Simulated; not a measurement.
# HF/3-21G run of C3H9N (propylamine)

What is the electronic atomisation energy of C3H9N (propylamine) at HF/3-21G? 

Program for the calculation: unnamed code.

49 further runs of the same task are left out: 49 set aside as unsound or not needed.

## 1. The structure to begin with

The species is C3H9N (13 atoms), meant as a singlet with charge 0. SMILES: `CCCN`. The shape is that of a PBE0-D4/def2-TZVP optimisation. This is one conformer, not always the lowest.

Bond lengths: C1–C2 1.519 Å, C2–C3 1.526 Å, C3–N4 1.453 Å, C1–H5 1.092 Å, C1–H6 1.094 Å, C1–H7 1.093 Å, C2–H8 1.097 Å, C2–H9 1.096 Å, C3–H10 1.096 Å, C3–H11 1.095 Å, N4–H12 1.013 Å, N4–H13 1.012 Å. Some angles: C1–C2–C3 113.6°, C2–C3–N4 116.6°, C1–C2–H8 109.8°, C1–C2–H9 109.6°, C3–C2–H8 108.9°, C3–C2–H9 108.5°, C2–C1–H5 111.5°, C2–C1–H6 111.0°, C2–C1–H7 111.6°, C2–C3–H10 109.2°.

## 2. A single-point energy at HF/3-21G

The input, job.yaml:

```yaml
crystal:
  periodic: [false, false, false]
  atoms:
    - {symbol: C, position_ang: [-1.377900, 0.221800, 0.509700]}
    - {symbol: C, position_ang: [-0.298300, -0.788700, 0.163000]}
    - {symbol: C, position_ang: [1.099100, -0.182300, 0.067600]}
    - {symbol: N, position_ang: [1.304000, 0.822500, -0.961500]}
    - {symbol: H, position_ang: [-2.359000, -0.251500, 0.588100]}
    - {symbol: H, position_ang: [-1.167200, 0.709300, 1.466500]}
    - {symbol: H, position_ang: [-1.456900, 1.003200, -0.251000]}
    - {symbol: H, position_ang: [-0.539700, -1.277600, -0.788900]}
    - {symbol: H, position_ang: [-0.282600, -1.582700, 0.918600]}
    - {symbol: H, position_ang: [1.361700, 0.270300, 1.030600]}
    - {symbol: H, position_ang: [1.826800, -0.983100, -0.098000]}
    - {symbol: H, position_ang: [1.066200, 0.451400, -1.873800]}
    - {symbol: H, position_ang: [0.709100, 1.626300, -0.805800]}
basis:
  gaussian:
    orbitals: 3-21G.json
hamiltonian:
  xc: hf
accuracy: high
output: {orbitals: {seedname: orbitals}}
```

The basis set 3-21G is read from a file made from the Basis Set Exchange's data (not shown).

Started as:

```sh
$ dft run job.yaml --threads 1 --pin off --max-ram 3480MiB --events-out events.jsonl --progress --plain --runs-dir runs
```

What it wrote:

```text
Warning: RAYON_NUM_THREADS=1 ignored (pool sized by the plan → 1); use --threads N
Functional definition: HF
  name "HF"
  exchange = exact_x
  correlation = 0
1382 factors; integrals over basis functions are off by at most 3.7e-9 eV
mean field evaluation 1: about -4686.8544 eV, gradient 2.7e1 eV
mean field evaluation 2: about -4687.2828 eV, gradient 2.8e1 eV
mean field evaluation 4: about -4689.0845 eV, gradient 2.5e0 eV
mean field evaluation 8: about -4689.1003 eV, gradient 1.4e-1 eV
mean field evaluation 16: about -4689.1004 eV, gradient 2.0e-8 eV
mean field -4689.10044635 eV, -172.3212630170 hartree, gradient 2.0e-8 eV, S^2 0.000000; 0 other end points of the search recorded, 0 dependent functions left out
reference -4689.10044635 eV, -172.3212630170 hartree; 17, 17 occupied and 37, 37 virtual orbitals, 1382 factors
Total energy: -4689.10044635 eV, -172.3212630170 hartree
```

Run time: 0.72 s. Hardware: 1 thread of Arm Neoverse V1, shared host; peak memory 0.12 GiB.

## 3. The C atom, same level

The input, job.yaml:

```yaml
crystal:
  periodic: [false, false, false]
  atoms:
    - {symbol: C, position_ang: [0.000000, 0.000000, 0.000000]}
basis:
  gaussian:
    orbitals: 3-21G.json
magnetization:
  spin_polarized: true
  initial_magnetization: 2
hamiltonian:
  xc: hf
accuracy: high
```

The basis set 3-21G is read from a file made from the Basis Set Exchange's data (not shown).

Run the same way, it converges to -37.48107 Eh (log not shown).

## 4. The H atom

The input, run.yaml:

```yaml
crystal:
  periodic: [false, false, false]
  atoms:
    - {symbol: H, position_ang: [0.000000, 0.000000, 0.000000]}
basis:
  gaussian:
    orbitals: 3-21G.json
accuracy: high
hamiltonian:
  xc: hf
magnetization:
  spin_polarized: true
  initial_magnetization: 1
```

The basis set 3-21G is read from a file made from the Basis Set Exchange's data (not shown).

Run the same way, it converges to -0.49620 Eh (log not shown).

## 5. The N atom at the same level

The input, run.yaml:

```yaml
crystal:
  periodic: [false, false, false]
  atoms:
    - {symbol: "N", position_ang: [0.000000, 0.000000, 0.000000]}
basis:
  gaussian:
    orbitals: 3-21G.json
magnetization:
  spin_polarized: true
  initial_magnetization: 3
hamiltonian:
  xc: hf
accuracy: high
```

The basis set 3-21G is read from a file made from the Basis Set Exchange's data (not shown).

Run the same way, it converges to -54.10539 Eh (log not shown).

## 6. Outcome

At HF/3-21G:

| quantity | value |
| --- | --- |
| molecule: total energy | -172.32126 Eh |
| molecule: HOMO energy | -10.01 eV |
| molecule: LUMO energy | 6.81 eV |
| molecule: HOMO–LUMO gap | 16.83 eV |
| C atom: total energy | -37.48107 Eh |
| C atom: ⟨S²⟩ | 2.001 |
| H atom: total energy | -0.49620 Eh |
| H atom: ⟨S²⟩ | 0.750 |
| N atom: total energy | -54.10539 Eh |
| N atom: ⟨S²⟩ | 3.752 |
| electronic atomisation energy | 35.562 eV |

Taking the molecule apart into free atoms costs 35.56 eV (3431 kJ/mol), before zero-point energy and without spin-orbit coupling. Hartree–Fock lacks the correlation of the bonding pairs, which as a rule makes this value much too low; in minimal bases other errors can mask that. The basis has no polarisation functions, which makes bonds too weak.
